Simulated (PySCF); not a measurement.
# C4H6Cl2O: runs on many settings, sound and unsound


The runs use PySCF 2.14.0, with density-fitted response routines of our own; the level of theory stands in each step. All values are computed, except where a source is named. Atoms count from 0, in the outputs and in this text.

## Step 1: The starting structure

13 atoms, charge 0, multiplicity 1; geometry from: GFN2-xTB.

Bonds of the start (Å): Cl0–C1 1.78, C1–Cl2 1.78, C1–C3 1.51, C3–C4 1.54, C4–O5 1.43, O5–C6 1.43, C6–C3 1.54, C1–H7 1.09, C3–H8 1.09, C4–H9 1.09, C4–H10 1.09, C6–H11 1.09, C6–H12 1.09.

## Step 2: NMR shieldings: PBE0/pcSseg-1

What the job is given:

```
{"job": {"kind": "nmr", "xc": "PBE0", "basis": "pcSseg-1"}, "charge": 0, "multiplicity": 1}
Cl     2.743054    -0.184105    -0.223530
C      1.230714     0.725057     0.005726
Cl     1.309261     2.252968    -0.904230
C      0.054858    -0.097345    -0.466014
C     -1.323493     0.439165    -0.050484
O     -1.548125    -0.686270     0.798242
C     -0.307810    -1.290341     0.431671
H      1.161332     0.980611     1.065444
H      0.160793    -0.330720    -1.525080
H     -2.059700     0.495851    -0.855895
H     -1.314904     1.379906     0.506056
H      0.344799    -1.447449     1.294492
H     -0.455167    -2.236841    -0.094126
```

With the program's defaults for keys left out, this is: GIAO PBE0/pcSseg-1 NMR shielding, non-relativistic, gas phase.

Command:

```sh
> OMP_NUM_THREADS=1 python probes_run.py task.json out
```

This one command runs all jobs of the session in turn.

What it wrote:

```text
coarse grid: 12400 points
cycle   1  E = -1150.8460207334  dE =  9.988e-01  |g| = 6.409e-01  |ddm| = 3.262e+00
cycle   2  E = -1150.7290079870  dE =  1.170e-01  |g| = 1.015e+00  |ddm| = 1.369e+00
cycle   3  E = -1150.9297002994  dE = -2.007e-01  |g| = 6.158e-02  |ddm| = 8.846e-01
cycle   4  E = -1150.9303866428  dE = -6.863e-04  |g| = 2.880e-02  |ddm| = 7.645e-02
cycle   5  E = -1150.9305689135  dE = -1.823e-04  |g| = 7.837e-03  |ddm| = 3.176e-02
cycle   6  E = -1150.9305816638  dE = -1.275e-05  |g| = 2.311e-03  |ddm| = 8.825e-03
cycle   7  E = -1150.9305825697  dE = -9.060e-07  |g| = 7.461e-04  |ddm| = 2.522e-03
final grid: 111768 points
cycle   8  E = -1150.9830535635  dE = -3.468e-05  |g| = 1.202e-02  |ddm| = 2.782e-02
cycle   9  E = -1150.9830229007  dE =  3.066e-05  |g| = 1.758e-02  |ddm| = 1.737e-02
cycle  10  E = -1150.9830793646  dE = -5.646e-05  |g| = 1.505e-03  |ddm| = 1.126e-02
cycle  11  E = -1150.9830797461  dE = -3.815e-07  |g| = 3.439e-04  |ddm| = 1.578e-03
cycle  12  E = -1150.9830797714  dE = -2.531e-08  |g| = 6.888e-05  |ddm| = 3.154e-04
cycle  13  E = -1150.9830797724  dE = -9.654e-10  |g| = 2.906e-05  |ddm| = 8.770e-05
converged SCF energy = -1150.9830797724

GIAO shielding tensors (ppm)
atom      isotropic    diamagn.    paramagn.     s11        s22        s33       span
  0 Cl     692.141    1145.349    -453.208    460.649    594.756   1021.019    560.370
  1 C       97.016     242.818    -145.803     59.086    114.876    117.085     57.999
  2 Cl     691.570    1145.351    -453.782    459.553    593.818   1021.337    561.784
  3 C      136.633     247.540    -110.907    118.510    144.213    147.175     28.665
  4 C      110.846     245.106    -134.260     86.547     87.051    158.941     72.395
  5 O      338.571     395.299     -56.728    278.180    360.634    376.901     98.721
  6 C      110.843     245.105    -134.262     86.553     87.044    158.932     72.379
  7 H       25.647      28.025      -2.378     21.729     25.707     29.504      7.775
  8 H       28.367      29.976      -1.609     24.608     29.055     31.436      6.829
  9 H       26.754      28.644      -1.890     23.443     26.519     30.301      6.858
 10 H       27.239      28.870      -1.632     23.465     28.171     30.080      6.615
 11 H       27.235      28.866      -1.631     23.465     28.160     30.080      6.615
 12 H       26.753      28.642      -1.890     23.442     26.515     30.301      6.859
```

Run time: 39 s. Hardware: 1 thread of Intel Xeon Platinum 8259CL at 2.50GHz, shared host; peak memory 0.75 GiB.

Shifts follow as δ = σ(reference) − σ, with reference shieldings (ppm) from runs at the same level and on the same kind of geometry: ¹H TMS 31.72, ¹³C TMS 186.9, ¹⁷O H2O 336.1, ³⁵Cl HCl 950. The references are single molecules in the gas phase, so shifts against H2O, NH3 or PH3 are not on the usual liquid scales. Atoms listed in one row are averaged.

| atoms | environment | σ (ppm) | δ (ppm) | δ scaled to CDCl3 |
| --- | --- | --- | --- | --- |
| C1 | sp3 CH bonded to 2 Cl | 97.0 | 89.9 | 85.8 |
| C4, C6 | sp3 CH2 bonded to O | 110.8 | 76.1 | 72.3 |
| C3 | sp3 CH in a ring | 136.6 | 50.3 | 47.2 |
| H7 | hydrogen on an sp3 CH bonded to 2 Cl | 25.65 | 6.07 | 5.83 |
| H9, H12 | hydrogen on an sp3 CH2 bonded to O | 26.75 | 4.96 | 4.78 |
| H10, H11 | hydrogen on an sp3 CH2 bonded to O | 27.24 | 4.48 | 4.33 |
| H8 | hydrogen on an sp3 CH in a ring | 28.37 | 3.35 | 3.26 |
| Cl0, Cl2 | chlorine bonded to C | 692 | 258 | – |
| O5 | ether oxygen | 338.6 | -2.5 | – |

The scaled column applies a straight-line fit of computed shieldings to shifts measured in CDCl3, with any fitted terms for Cl, Br or S neighbours (root-mean-square error 0.16 ppm for H, 1.9 ppm for C).

Charges from the same density, by scheme (e):

| atoms | Mulliken | IAO | Hirshfeld | ESP fit |
| --- | --- | --- | --- | --- |
| Cl0, Cl2 | -0.05 | -0.08 | -0.05 | 0.00 |
| C1 | -0.19 | -0.09 | 0.04 | -0.59 |
| C3 | -0.38 | -0.15 | -0.05 | -0.13 |
| C4, C6 | 0.19 | -0.05 | 0.01 | 0.16 |
| O5 | -0.51 | -0.42 | -0.18 | -0.41 |

Mayer bond orders: Cl0–C1 1.02, C1–Cl2 1.02, C1–C3 0.91, C3–C4 0.99, C4–O5 0.93, O5–C6 0.93, C6–C3 0.99.

Ring of atoms C3, C4, O5, C6: NICS(0) 0.5, NICS(1) 1.6, NICS(1)zz 4.6 ppm.

The fields below are evaluated on a grid from the run's orbitals.

Frontier orbitals at PBE0/pcSseg-1, with the share of their density that lies nearest to each atom:

| orbital | energy (eV) | lies on |
| --- | --- | --- |
| HOMO | -7.60 | O5 64 %; 4 H atoms about 7 % each |
| LUMO | -0.10 | C1 29 %; Cl0, Cl2 about 26 % each; H7 7 % |

ELF in a plane through or near 5 of the atoms.

Values, 10 rows by 14 columns:
```
0.00 0.00 0.00 0.00 0.00 0.00 0.00 0.00 0.00 0.00 0.00 0.00 0.00 0.00
0.00 0.00 0.01 0.05 0.12 0.06 0.00 0.00 0.00 0.00 0.00 0.00 0.00 0.00
0.00 0.03 0.23 0.59 0.81 0.65 0.02 0.02 0.44 0.88 0.34 0.00 0.00 0.00
0.00 0.31 0.84 0.27 0.23 0.74 0.03 0.25 0.92 0.99 0.51 0.00 0.00 0.00
0.00 0.15 0.64 0.79 0.75 0.39 0.46 0.88 0.61 0.29 0.06 0.01 0.00 0.00
0.00 0.01 0.07 0.17 0.51 0.65 0.56 0.23 0.33 0.19 0.40 0.07 0.00 0.00
0.00 0.35 0.85 0.49 0.31 0.38 0.14 0.69 0.70 0.85 0.07 0.00 0.00 0.00
0.00 0.18 0.67 0.65 0.74 0.82 0.03 0.09 0.91 0.99 0.82 0.01 0.00 0.00
0.00 0.00 0.06 0.23 0.46 0.35 0.01 0.00 0.06 0.17 0.02 0.00 0.00 0.00
0.00 0.00 0.00 0.00 0.01 0.00 0.00 0.00 0.00 0.00 0.00 0.00 0.00 0.00
```
The map spans 9.8 Å across and 8.6 Å up, centred on the molecule. Atoms in the plane (x, y in Å): Cl0 (-2.3, -1.5), Cl2 (-2.3, 1.5), C3 (-0.1, 0.0), H9 (1.5, 1.6), H12 (1.5, -1.6).

log10 of the density (e/Å³) in the same plane.

Values, 10 rows by 14 columns:
```
-4.0 -4.0 -4.0 -3.9 -3.8 -4.0 -4.0 -4.0 -4.0 -4.0 -4.0 -4.0 -4.0 -4.0
-4.0 -3.6 -2.7 -2.1 -2.0 -2.4 -3.1 -3.2 -2.8 -2.9 -3.3 -4.0 -4.0 -4.0
-3.7 -2.4 -1.4 -0.7 -0.6 -1.2 -2.0 -2.0 -1.3 -1.3 -2.0 -3.1 -4.0 -4.0
-3.1 -1.8 -0.5  0.6  1.0 -0.4 -1.3 -0.7  0.1  0.0 -1.3 -2.7 -4.0 -4.0
-3.3 -2.0 -0.9 -0.1  0.0 -0.3 -0.3  0.1  0.0 -0.5 -1.3 -2.3 -4.0 -4.0
-3.6 -2.3 -1.4 -0.8 -0.3 -0.1  0.2  0.5 -0.3 -0.7 -1.1 -2.1 -3.8 -4.0
-3.1 -1.8 -0.6  0.3  0.3 -0.4 -0.8 -0.3  0.1 -0.2 -1.3 -2.6 -4.0 -4.0
-3.2 -1.9 -0.8  0.1  0.2 -0.6 -1.6 -1.2 -0.4 -0.3 -1.4 -2.8 -4.0 -4.0
-3.7 -2.9 -2.0 -1.4 -1.3 -1.7 -2.5 -2.5 -2.1 -2.1 -2.7 -3.6 -4.0 -4.0
-4.0 -4.0 -3.5 -2.9 -2.8 -3.2 -3.9 -3.9 -3.6 -3.6 -4.0 -4.0 -4.0 -4.0
```
The map spans 9.8 Å across and 8.6 Å up, centred on the molecule. Atoms in the plane (x, y in Å): Cl0 (-2.3, -1.5), Cl2 (-2.3, 1.5), C3 (-0.1, 0.0), H9 (1.5, 1.6), H12 (1.5, -1.6).

On the surface of density 0.002 e/bohr³ the electrostatic potential runs from -1.42 V near O5 to 1.38 V near H7.

## Step 3: TDDFT and polarisability: PBE0/def2-SVPD

The job, as its differences from that of step 2:

```diff
@@ -1,2 +1,2 @@
-{"job": {"kind": "nmr", "xc": "PBE0", "basis": "pcSseg-1"}, "charge": 0, "multiplicity": 1}
+{"job": {"kind": "uv", "xc": "PBE0", "basis": "def2-SVPD", "nstates": 6, "ntriplets": 2}, "charge": 0, "multiplicity": 1}
 Cl     2.743054    -0.184105    -0.223530
```

With the program's defaults for keys left out, this is: TDDFT PBE0/def2-SVPD, vertical, gas phase, core orbitals frozen in the response.

What it wrote:

```text
coarse grid: 12400 points
cycle   1  E = -1150.4142532687  dE =  9.315e-01  |g| = 5.989e-01  |ddm| = 5.581e+00
cycle   2  E = -1150.2916308941  dE =  1.226e-01  |g| = 9.894e-01  |ddm| = 2.539e+00
cycle   3  E = -1150.4912147476  dE = -1.996e-01  |g| = 6.101e-02  |ddm| = 1.727e+00
cycle   4  E = -1150.4918908362  dE = -6.761e-04  |g| = 2.722e-02  |ddm| = 1.735e-01
cycle   5  E = -1150.4920574860  dE = -1.666e-04  |g| = 7.081e-03  |ddm| = 6.935e-02
cycle   6  E = -1150.4920686623  dE = -1.118e-05  |g| = 1.288e-03  |ddm| = 1.546e-02
cycle   7  E = -1150.4920690364  dE = -3.741e-07  |g| = 4.399e-04  |ddm| = 4.026e-03
final grid: 111768 points
cycle   8  E = -1150.6236936268  dE = -2.994e-05  |g| = 1.027e-02  |ddm| = 1.055e-01
cycle   9  E = -1150.6236660879  dE =  2.754e-05  |g| = 1.572e-02  |ddm| = 4.209e-02
cycle  10  E = -1150.6237153264  dE = -4.924e-05  |g| = 1.310e-03  |ddm| = 2.459e-02
cycle  11  E = -1150.6237157216  dE = -3.952e-07  |g| = 2.302e-04  |ddm| = 2.320e-03
cycle  12  E = -1150.6237157333  dE = -1.175e-08  |g| = 5.548e-05  |ddm| = 5.537e-04
cycle  13  E = -1150.6237157341  dE = -7.121e-10  |g| = 1.981e-05  |ddm| = 1.820e-04
converged SCF energy = -1150.6237157341

Static polarisability (au): isotropic 77.269, principal 62.260 83.185 86.363

Singlet excitations
state   eV       nm        f      main configurations
  1   6.4869    191.1   0.00943   H->L 0.96
  2   6.9843    177.5   0.00142   H->L+2 0.42, H->L+3 0.25, H-1->L 0.17
  3   7.0327    176.3   0.00029   H-1->L 0.73
  4   7.0363    176.2   0.00108   H->L+1 0.96
  5   7.0935    174.8   0.02158   H-2->L 0.92
  6   7.4217    167.1   0.00247   H-3->L 0.75, H-1->L+1 0.16

Triplet excitations (Tamm-Dancoff, eV): 6.3165 6.3338
```

Wall time 49 s (1 thread of Intel Xeon Platinum 8259CL at 2.50GHz, shared host); peak memory 0.86 GiB.

The orbitals next to the gap, with their largest atomic shares:

| orbital | eV | atoms |
| --- | --- | --- |
| HOMO−3 | -9.35 | Cl2 37 %, Cl0 37 %, C3 7 % |
| HOMO−2 | -8.92 | Cl2 47 %, Cl0 47 % |
| HOMO−1 | -8.87 | Cl2 30 %, Cl0 30 %, O5 12 % |
| HOMO | -7.74 | O5 58 %, C6 10 %, C4 10 % |
| LUMO | -0.28 | Cl2 32 %, Cl0 32 %, C1 25 % |
| LUMO+1 | 0.33 | Cl0 29 %, Cl2 29 %, C1 26 % |
| LUMO+2 | 0.65 | Cl0 12 %, Cl2 12 %, C6 11 % |

With each of the 6 states as a Gaussian band of 0.4 eV half-width at 1/e, the curve within the window shown has maxima at 176 nm (ε 1,100) L/(mol cm). Beyond the last state computed it falls off for lack of states. The curve at chosen wavelengths:

(nm, ε (L/mol/cm)): (161, 136), (163, 235), (165, 373), (167, 542), (169, 724), (171, 890), (173, 1011), (175, 1069), (177, 1059), (179, 996), (181, 902), (183, 800), (185, 706), (187, 627), (189, 563), (191, 506), (193, 451), (195, 395), (197, 336), (199, 277), (201, 220), (203, 168), (205, 124), (207, 89), (209, 61), (211, 41)

Leading natural transition orbitals of singlet state 5: the hole lies on Cl0, Cl2 about 47 % each; the particle on Cl0, Cl2 about 29 % each; C1 28 %.

Leading natural transition orbitals of singlet state 1: the hole lies on O5 58 %; 4 H atoms about 7 % each; the particle on Cl0, Cl2 about 26 % each; C1 25 %; H7 7 %.

Ground-state properties from the same run:

| property | computed |
| --- | --- |
| dipole moment (D) | 0.55 |
| polarisability (Å³) | 11.45 |
| HOMO–LUMO gap (eV) | 7.46 |
| −ε(HOMO) (eV) | 7.74 |

## Step 4: Shielding tensors: PBE0/pcSseg-1

The job, as its differences from that of step 3:

```diff
@@ -1,2 +1,2 @@
-{"job": {"kind": "uv", "xc": "PBE0", "basis": "def2-SVPD", "nstates": 6, "ntriplets": 2}, "charge": 0, "multiplicity": 1}
+{"job": {"kind": "nmr", "xc": "PBE0", "basis": "pcSseg-1", "pop": true, "scf": {"conv": 1e-11}}, "charge": 0, "multiplicity": 1}
 Cl     2.743054    -0.184105    -0.223530
```

Method: GIAO PBE0/pcSseg-1 NMR shielding, non-relativistic, gas phase.

What it wrote:

```text
final grid: 111768 points
cycle   1  E = -1150.8966675744  dE =  1.003e+00  |g| = 6.499e-01  |ddm| = 3.262e+00
cycle   2  E = -1150.7751436870  dE =  1.215e-01  |g| = 1.031e+00  |ddm| = 1.387e+00
cycle   3  E = -1150.9822184284  dE = -2.071e-01  |g| = 6.084e-02  |ddm| = 9.012e-01
cycle   4  E = -1150.9828846047  dE = -6.662e-04  |g| = 2.874e-02  |ddm| = 7.594e-02
cycle   5  E = -1150.9830665974  dE = -1.820e-04  |g| = 7.659e-03  |ddm| = 3.162e-02
cycle   6  E = -1150.9830787701  dE = -1.217e-05  |g| = 2.280e-03  |ddm| = 8.628e-03
cycle   7  E = -1150.9830796523  dE = -8.822e-07  |g| = 7.302e-04  |ddm| = 2.515e-03
cycle   8  E = -1150.9830797686  dE = -1.163e-07  |g| = 1.285e-04  |ddm| = 6.559e-04
cycle   9  E = -1150.9830797725  dE = -3.844e-09  |g| = 2.424e-05  |ddm| = 1.727e-04
cycle  10  E = -1150.9830797726  dE = -1.487e-10  |g| = 6.031e-06  |ddm| = 3.596e-05
cycle  11  E = -1150.9830797726  dE = -3.638e-12  |g| = 2.428e-06  |ddm| = 8.288e-06
converged SCF energy = -1150.9830797726

GIAO shielding tensors (ppm)
atom      isotropic    diamagn.    paramagn.     s11        s22        s33       span
  0 Cl     692.160    1145.349    -453.189    460.683    594.778   1021.019    560.336
  1 C       97.019     242.818    -145.799     59.089    114.879    117.089     58.000
  2 Cl     691.589    1145.352    -453.763    459.587    593.840   1021.338    561.750
  3 C      136.636     247.540    -110.904    118.513    144.216    147.178     28.664
  4 C      110.846     245.106    -134.260     86.547     87.050    158.942     72.395
  5 O      338.573     395.299     -56.726    278.178    360.639    376.901     98.723
  6 C      110.843     245.105    -134.262     86.553     87.043    158.932     72.379
  7 H       25.646      28.025      -2.379     21.729     25.707     29.504      7.775
  8 H       28.367      29.976      -1.610     24.608     29.055     31.437      6.829
  9 H       26.754      28.644      -1.890     23.442     26.519     30.301      6.858
 10 H       27.238      28.870      -1.632     23.465     28.171     30.080      6.615
 11 H       27.235      28.866      -1.631     23.465     28.160     30.080      6.615
 12 H       26.753      28.643      -1.890     23.442     26.515     30.301      6.859
```

Run time: 34 s. Hardware: 1 thread of Intel Xeon Platinum 8259CL at 2.50GHz, shared host; peak memory 0.76 GiB.

Key values: δ C1 89.9, C4 76.1, C3 50.3, Cl0 258, H7 6.07, H9 4.96 ppm (means over like atoms).

## Step 5: Ultraviolet spectrum: PBE0/6-311+G(2d,p) in methanol

The job, as its differences from that of step 4:

```diff
@@ -1,2 +1,2 @@
-{"job": {"kind": "nmr", "xc": "PBE0", "basis": "pcSseg-1", "pop": true, "scf": {"conv": 1e-11}}, "charge": 0, "multiplicity": 1}
+{"job": {"kind": "uv", "xc": "PBE0", "basis": "6-311+G(2d,p)", "solvent": "methanol", "nstates": 12, "ntriplets": 2, "tda": false}, "charge": 0, "multiplicity": 1}
 Cl     2.743054    -0.184105    -0.223530
```

Method: TDDFT PBE0/6-311+G(2d,p), vertical, IEF-PCM methanol (non-equilibrium linear response), core orbitals frozen in the response.

What it wrote:

```text
coarse grid: 12400 points
cycle   1  E = -1151.0558161717  dE =  9.406e-01  |g| = 6.283e-01  |ddm| = 3.677e+00
cycle   2  E = -1150.9494196490  dE =  1.064e-01  |g| = 9.793e-01  |ddm| = 2.531e+00
cycle   3  E = -1151.1319035033  dE = -1.825e-01  |g| = 6.525e-02  |ddm| = 1.904e+00
cycle   4  E = -1151.1325811354  dE = -6.776e-04  |g| = 3.122e-02  |ddm| = 1.016e-01
cycle   5  E = -1151.1327776233  dE = -1.965e-04  |g| = 7.541e-03  |ddm| = 3.684e-02
cycle   6  E = -1151.1327887535  dE = -1.113e-05  |g| = 2.087e-03  |ddm| = 9.820e-03
cycle   7  E = -1151.1327896238  dE = -8.703e-07  |g| = 7.683e-04  |ddm| = 3.381e-03
final grid: 111768 points
cycle   8  E = -1151.1530329938  dE = -5.355e-05  |g| = 1.136e-02  |ddm| = 9.043e-02
cycle   9  E = -1151.1530033856  dE =  2.961e-05  |g| = 1.695e-02  |ddm| = 2.285e-02
cycle  10  E = -1151.1530571119  dE = -5.373e-05  |g| = 1.395e-03  |ddm| = 1.482e-02
cycle  11  E = -1151.1530574798  dE = -3.680e-07  |g| = 2.865e-04  |ddm| = 2.781e-03
cycle  12  E = -1151.1530574970  dE = -1.722e-08  |g| = 8.238e-05  |ddm| = 6.191e-04
cycle  13  E = -1151.1530574985  dE = -1.406e-09  |g| = 1.822e-05  |ddm| = 2.279e-04
cycle  14  E = -1151.1530574985  dE = -6.003e-11  |g| = 6.340e-06  |ddm| = 3.565e-05
converged SCF energy = -1151.1530574985

Static polarisability (au): isotropic 100.306, principal 82.720 103.448 114.751

Singlet excitations
state   eV       nm        f      main configurations
  1   6.3340    195.7   0.01245   H->L 0.96
  2   6.6705    185.9   0.00102   H->L+3 0.68, H->L+2 0.27
  3   6.9020    179.6   0.00017   H-1->L 0.88
  4   6.9169    179.2   0.00165   H->L+1 0.96
  5   7.0090    176.9   0.02607   H-2->L 0.93
  6   7.1017    174.6   0.00977   H->L+2 0.68, H->L+3 0.23
  7   7.3345    169.0   0.00496   H-3->L 0.74, H-1->L+1 0.12
  8   7.3882    167.8   0.00020   H->L+4 0.94
  9   7.5618    164.0   0.02209   H-4->L 0.60, H-2->L+1 0.16, H-5->L 0.15
 10   7.6702    161.6   0.00011   H->L+5 0.85, H-1->L+1 0.08
 11   7.7714    159.5   0.00001   H-1->L+1 0.67, H->L+5 0.13, H-3->L 0.13
 12   7.7989    159.0   0.00066   H-2->L+1 0.68, H-4->L 0.23

Triplet excitations (Tamm-Dancoff, eV): 6.1756 6.2691
```

It took 59 s on 1 thread of Intel Xeon Platinum 8259CL at 2.50GHz, shared host; peak memory 0.96 GiB.

This run: HOMO -7.52 eV, LUMO -0.22 eV; lowest singlet 6.33 eV.

## Step 6: Side by side: electronic excitations

Excitations and ground-state properties, with basis size and wall time:

| run | lowest singlet (eV) | brightest (eV) | f | gap (eV) | α (Å³) | μ (D) | functions | time |
| --- | --- | --- | --- | --- | --- | --- | --- | --- |
| PBE0/def2-SVPD | 6.49 | 7.09 | 0.022 | 7.46 | 11.45 | 0.55 | 205 | 49 s |
| PBE0/6-311+G(2d,p) in methanol | 6.33 | 7.01 | 0.026 | 7.30 | 14.86 | 0.69 | 241 | 59 s |

## Step 7: Summary of results

| quantity | value |
| --- | --- |
| ¹³C shifts against TMS (PBE0/pcSseg-1) | 89.9, 76.1, 50.3 ppm |
| ¹H shifts against TMS (PBE0/pcSseg-1) | 6.07, 4.96, 4.48, 3.35 ppm |
| ³⁵Cl shifts against HCl (PBE0/pcSseg-1) | 258 ppm |
| ¹⁷O shifts against H2O (PBE0/pcSseg-1) | -2.5 ppm |
| surface potential, least and greatest | -1.42 V and 1.38 V |
| lowest singlet (PBE0/def2-SVPD) | 6.49 eV (191 nm), f = 0.009 |
| brightest single state of those computed | state 5, 7.09 eV, f = 0.022 |
| lowest triplet | 6.32 eV |
| range of the lowest singlet | 6.33 to 6.49 eV |

Single values in the summary come from the first run of each kind that ended normally (PBE0/pcSseg-1; PBE0/def2-SVPD), which need not be the best level. C1 stands next to heavy halogen, whose spin-orbit shielding this run leaves out, so the computed shift lies too far downfield, most of all for carbon beside Br or I. The most deshielded hydrogen is H7 (hydrogen on an sp3 CH bonded to 2 Cl), at 6.07 ppm: its carbon carries Cl, hence the downfield position. At PBE0/pcSseg-1: The widest tensor belongs to Cl0, Cl2: span 561 ppm, with a paramagnetic part of -453 ppm. The first singlet state (HOMO→LUMO 0.96) lies at 6.49 eV and is weak; of the 6 states computed, the strongest absorption comes from state 5 at 7.09 eV. The lowest triplet lies 0.17 eV below the lowest singlet (triplets in Tamm-Dancoff, singlets in full TDDFT). The lowest singlet runs from 6.33 eV (PBE0/6-311+G(2d,p) in methanol) to 6.49 eV (PBE0/def2-SVPD), while the orbital gap spans 7.30 to 7.46 eV. The lowest state need not be the same one in every run. The runs solved for a few states only, so the brightest column depends on that window.
